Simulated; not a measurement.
**LiC2: a trial structure relaxed**

The task: take a trial cell of LiC2 to zero force and stress, then test the end with a random kick.

Method: DFT PBE+D3(BJ), scalar-relativistic, plane waves, PAW.

## 1. The starting structure

The structure is trigonal, space group R-3m (No. 166). Conventional cell: a = 3.102 Å, b = 3.102 Å, c = 14.374 Å, α = 90.00°, β = 90.00°, γ = 120.00°. Li (site symmetry -3m) has 6 C at 2.20 Å as nearest neighbours. Around C (site symmetry 3m) lie 3 Li at 2.20 Å.

As a file:

```
CELL_PARAMETERS angstrom
1.55100 0.89547 4.79148
-1.55100 0.89547 4.79148
0.00000 -1.79094 4.79148
ATOMIC_POSITIONS crystal
Li 0.50000 0.50000 0.50000
C 0.74445 0.74445 0.74445
C 0.25555 0.25555 0.25555
```

The cell is invented: close-packed anion layers stacked AB|C, with sites between them filled layer by layer (R-3m, No. 166). Lengths come from tabulated atomic sizes and are only a guess.

## 2. Probe: one point on a coarse mesh

File input.yaml:

```yaml
crystal:
  lattice:
    - [1.551, 0.89547027, 4.79147949]
    - [-1.551, 0.89547027, 4.79147949]
    - [0.0, -1.79094054, 4.79147949]
  atoms:
    - { symbol: Li, position: [0.5, 0.5, 0.5] }
    - { symbol: C, position: [0.74444598, 0.74444598, 0.74444598] }
    - { symbol: C, position: [0.25555402, 0.25555402, 0.25555402] }
basis:
  ecutwfc: 420
kpoints:
  mp_grid: { grid: [6, 6, 6] }
hamiltonian:
  xc: pbe
  dispersion: d3bj
scf:
  occupations: { method: gaussian, width: 0.1 }
  lower_state_search: "off"
output:
  forces: true
  stress: true
  eigenvalues: true
```

Run with:

```
$ dft run input.yaml --threads 1 --pin off --max-ram 2048MiB --backend cpu --events-out ev --progress --plain --runs-dir out
```

Output, shortened:

```text
[...]
SCF converged after 7 iterations
Free energy (F): -696.639771 eV
[...]
E sigma→0 (E₀):  -696.633445 eV
Entropy (-TS):   -0.012652 eV (-4.217 meV/atom)
Fermi energy:    1.930334 eV
[...]
--- Forces (eV/Å), atoms counted from 1 ---
  atom   1  Li     0.00000000     0.00000000    -0.00000000
  atom   2  C      0.00000000    -0.00000000    -1.34301944
  atom   3  C      0.00000000     0.00000000     1.34301944
[...]
--- Stress (GPa, compression-positive) ---
      -13.813592       0.000000       0.000000
        0.000000     -13.813592       0.000000
        0.000000       0.000000     -18.646166
  P = ⅓ Tr σ = -15.4244 GPa (-154.244 kbar)
--- Band table (eV; the first three rows and the last of 32) ---
  k-point 0: bands = ["-42.3643", "-8.9172", "-6.3832", "-0.8273", "3.5955", "3.5955", "4.2004", "4.2004", "4.6042", "12.0806"]
[...]
```

Wall time 0.79 s (1 thread of Arm Neoverse V2, shared host); peak memory 0.27 GiB.

From the probe: pressure -15.4 GPa, largest force 1.34 eV/Å, gap on this mesh none (metal). A cheap, loose relaxation comes first.

## 3. Spin check on a coarse mesh

input.yaml: that of step 2 with these lines changed.

```diff
@@ -7,4 +7,4 @@
     - { symbol: Li, position: [0.5, 0.5, 0.5] }
-    - { symbol: C, position: [0.74444598, 0.74444598, 0.74444598] }
-    - { symbol: C, position: [0.25555402, 0.25555402, 0.25555402] }
+    - { symbol: C, position: [0.74444598, 0.74444598, 0.74444598], spin: 1.0 }
+    - { symbol: C, position: [0.25555402, 0.25555402, 0.25555402], spin: 1.0 }
 basis:
@@ -23 +23,4 @@
   eigenvalues: true
+  populations: true
+magnetization:
+  spin_polarized: true
```

Run with:

```
$ dft run input.yaml --threads 1 --pin off --max-ram 2048MiB --backend cpu --events-out ev --progress --plain --runs-dir out
```

Output, shortened:

```text
[...]
SCF converged after 20 iterations
Magnetization: 0.0000 μB (5.5000 up, 5.5000 down)
Absolute magnetization: 0.0000 μB (∫|ρ↑−ρ↓|, with the PAW one-centre terms)
Spin contamination: 0.0000 ħ² per cell (⟨S²⟩ above its minimum at these occupations)
Per-site moments (μB) at R_I (Å): [(2.0035624955289787e-7, 0.9075000091785439), (1.8899644881056384e-6, 0.9075000091785445), (1.8899644880880404e-6, 0.9075000091785439)]
[...]
        0.000000       0.000000     -18.646194
  P = ⅓ Tr σ = -15.4244 GPa (-154.244 kbar)
--- Band table (eV; the first three rows and the last of 64) ---
  k-point 0 ↑: bands = ["-42.3642", "-8.9173", "-6.3833", "-0.8273", "3.5954", "3.5954", "4.2003", "4.2003", "4.6041", "12.0806", "13.1590"]
[...]
--- Löwdin populations: 3 sites ---
  site symbol       q [e]    m [muB]
     0     Li      2.3304     0.0000
     1      C      4.3052     0.0000
     2      C      4.3052     0.0000
  spilling = 0.005383 (of n_electrons = 11.000000)
```

It took 3.3 s on 1 thread of Arm Neoverse V2, shared host; peak memory 0.28 GiB.

Per atom:

```csv
atom,Löwdin electrons
Li1,2.33
C2,4.31
C3,4.31
```

The same cell is solved with trial moments on C. The largest site moment that stays is 0.00 μB and the cell's total 0.00 μB. The workflow keeps spin only above 0.25 μB on a site, so the next run goes without spin.

[end of part 1 of 4]
